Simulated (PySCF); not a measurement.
# HgCl with other numerical set-ups

Which parts of the numerical set-up matter for HgCl? Each run edits the base script.

Method: each script names its method and basis; program: PySCF 2.14.0.

2 further runs of the same task are left out: 1 for a known fault of the program, 1 that didn't finish.

**1. Where the work starts**

HgCl: 2 atoms, charge 0, spin multiplicity 2.

Bond lengths: Hg1–Cl2 2.290 Å.

**2. The base run**

File input.py:

```python
from pyscf import gto, scf

mol = gto.M(
    atom='Hg 0 0 0; Cl 0 0 2.29',
    basis='crenbl',
    ecp={'Hg': 'crenbl', 'Cl': 'crenbl'},
    charge=0,
    spin=1,
    verbose=3,
)
mf = scf.UHF(mol)
mf.kernel()
mf.dip_moment()
print('orbital energies (hartree):', [e[max(0, n-3):n+3].round(4) for e, n in zip(mf.mo_energy, mol.nelec)])
```

The run is started by

```bash
OMP_NUM_THREADS=1 python input.py
```

The log of this run is left out.

Base result: E(SCF) = -167.408389 Eh, ⟨S²⟩ = 0.764, μ = 3.78 D.

The bond length is a typed value, not an optimised one.

**3. Ano-rcc-vdzp (core potential off, X2C on)**

Run 1 changes basis set: crenbl → ano-rcc-vdzp; core potential: on → off; spin-free X2C: off → on. The core potential changes with it: totals don't compare.

input.py, as its differences from that of step 2:

```diff
@@ -4,4 +4,3 @@
     atom='Hg 0 0 0; Cl 0 0 2.29',
-    basis='crenbl',
-    ecp={'Hg': 'crenbl', 'Cl': 'crenbl'},
+    basis='ano-rcc-vdzp',
     charge=0,
@@ -11,2 +10,3 @@
 mf = scf.UHF(mol)
+mf = mf.sfx2c1e()
 mf.kernel()
```

The run is started by

```bash
OMP_NUM_THREADS=1 python input.py
```

What it wrote:

```text
WARN: HOMO -0.196153691220584 >= LUMO -0.196153691220584

converged SCF energy = -20084.3151222378  <S^2> = 0.76410752  2S+1 = 2.0140581
Dipole moment(X, Y, Z, Debye): -0.00000, -0.00000, -3.42248
orbital energies (hartree): [array([-0.4349, -0.4349, -0.3411,  0.0462,  0.0462,  0.1281]), array([-0.4506, -0.4284, -0.4284, -0.0186,  0.0758,  0.0758])]
```

It took 20 s on 1 thread of Intel Xeon 6975P-C, shared host.

Result: E(SCF) = -20084.315122 Eh, ⟨S²⟩ = 0.764, μ = 3.42 D.

**4. Def2-tzvp**

Run 2 changes basis set: crenbl → def2-tzvp. The core potential changes with it: totals don't compare.

input.py, as its differences from that of step 2:

```diff
@@ -4,4 +4,4 @@
     atom='Hg 0 0 0; Cl 0 0 2.29',
-    basis='crenbl',
-    ecp={'Hg': 'crenbl', 'Cl': 'crenbl'},
+    basis='def2-tzvp',
+    ecp={'Hg': 'def2-tzvp'},
     charge=0,
```

The run is started by

```bash
OMP_NUM_THREADS=1 python input.py
```

What it wrote:

```text
WARN: HOMO -0.650335358550466 >= LUMO -0.650335358550466

converged SCF energy = -612.050987746507  <S^2> = 0.76553982  2S+1 = 2.0154799
Dipole moment(X, Y, Z, Debye): -0.00000,  0.00000, -3.17451
orbital energies (hartree): [array([-0.4335, -0.4335, -0.3384,  0.036 ,  0.036 ,  0.089 ]), array([-0.4476, -0.4276, -0.4276, -0.0185,  0.0551,  0.0551])]
```

Run time: 1.1 s. Hardware: 1 thread of Intel Xeon 6975P-C, shared host.

Result: E(SCF) = -612.050988 Eh, ⟨S²⟩ = 0.766, μ = 3.17 D.

**5. Jorge-dzp-dkh (core potential off, X2C on)**

Run 3 changes basis set: crenbl → jorge-dzp-dkh; core potential: on → off; spin-free X2C: off → on. The core potential changes with it: totals don't compare.

input.py, as its differences from that of step 2:

```diff
@@ -4,4 +4,3 @@
     atom='Hg 0 0 0; Cl 0 0 2.29',
-    basis='crenbl',
-    ecp={'Hg': 'crenbl', 'Cl': 'crenbl'},
+    basis='jorge-dzp-dkh',
     charge=0,
@@ -11,2 +10,3 @@
 mf = scf.UHF(mol)
+mf = mf.sfx2c1e()
 mf.kernel()
```

The run is started by

```bash
OMP_NUM_THREADS=1 python input.py
```

What it wrote:

```text
WARN: HOMO -0.285060480558071 >= LUMO -0.285060480558071

converged SCF energy = -20053.1166400386  <S^2> = 0.76042019  2S+1 = 2.0103932
Dipole moment(X, Y, Z, Debye):  0.00000,  0.00000, -4.29861
orbital energies (hartree): [array([-0.4276, -0.4276, -0.3269,  0.0419,  0.0419,  0.0821]), array([-0.4257, -0.4167, -0.4167, -0.0299,  0.0538,  0.0538])]
```

Run time: 1.9 s. Hardware: 1 thread of Intel Xeon 6975P-C, shared host.

Result: E(SCF) = -20053.116640 Eh, ⟨S²⟩ = 0.760, μ = 4.30 D.

**6. Density fitting auto**

Run 4 changes density fitting: none → auto.

input.py, as its differences from that of step 2:

```diff
@@ -11,2 +11,3 @@
 mf = scf.UHF(mol)
+mf = mf.density_fit()
 mf.kernel()
```

The run is started by

```bash
OMP_NUM_THREADS=1 python input.py
```

What it wrote:

```text
WARN: Even tempered Gaussians are generated as DF auxbasis for  Hg Cl

WARN: HOMO -0.644230640386937 >= LUMO -0.644230640386937

converged SCF energy = -167.41909106231  <S^2> = 0.76355432  2S+1 = 2.0135087
Dipole moment(X, Y, Z, Debye): -0.00000,  0.00000, -3.79043
orbital energies (hartree): [array([-0.429 , -0.429 , -0.3361,  0.1333,  0.1333,  0.1842]), array([-0.4425, -0.4209, -0.4209, -0.0129,  0.1791,  0.1791])]
```

Run time: 0.55 s. Hardware: 1 thread of Intel Xeon 6975P-C, shared host.

This run: E(SCF) = -167.419091 Eh (-0.2912 eV from the base), ⟨S²⟩ = 0.764, μ = 3.79 D.


**7. Cartesian functions on**

Run 5 changes Cartesian functions: off → on.

input.py, as its differences from that of step 2:

```diff
@@ -8,2 +8,3 @@
     spin=1,
+    cart=True,
     verbose=3,
```

The run is started by

```bash
OMP_NUM_THREADS=1 python input.py
```

What it wrote:

```text
WARN: HOMO -0.643924621224578 >= LUMO -0.643924621224578

converged SCF energy = -167.41118812818  <S^2> = 0.76385271  2S+1 = 2.0138051
Dipole moment(X, Y, Z, Debye): -0.00000, -0.00000, -3.77983
orbital energies (hartree): [array([-0.4294, -0.4294, -0.3369,  0.1337,  0.1337,  0.1778]), array([-0.4427, -0.4212, -0.4212, -0.0143,  0.1792,  0.1792])]
```

Wall time 0.62 s (1 thread of Intel Xeon 6975P-C, shared host).

This run: E(SCF) = -167.411188 Eh (-0.0762 eV from the base), ⟨S²⟩ = 0.764, μ = 3.78 D.

**8. Side by side**

| run | E(SCF) (hartree) | from base (eV) | gap, α spin (eV) | SCF dipole (D) | functions |
| --- | --- | --- | --- | --- | --- |
| base | -167.408389 | 0 | n/a | 3.78 | 56 |
| ano-rcc-vdzp (core potential off, X2C on) | -20084.315122 | not comparable | 10.54 | 3.42 | 77 |
| def2-tzvp | -612.050988 | not comparable | n/a | 3.17 | 80 |
| jorge-dzp-dkh (core potential off, X2C on) | -20053.116640 | not comparable | 10.04 | 4.30 | 84 |
| density fitting auto | -167.419091 | -0.2912 | n/a | 3.79 | 56 |
| Cartesian functions on | -167.411188 | -0.0762 | n/a | 3.78 | n/a |

Wall time on 1 thread of Intel Xeon 6975P-C, shared host, start-up included: base 0.57 s; ano-rcc-vdzp (core potential off, X2C on) 20 s; def2-tzvp 1.1 s; jorge-dzp-dkh (core potential off, X2C on) 1.9 s; density fitting auto 0.55 s; Cartesian functions on 0.62 s.

**Reading.** The dearest run is “ano-rcc-vdzp (core potential off, X2C on)”, at 20 s against 0.57 s.
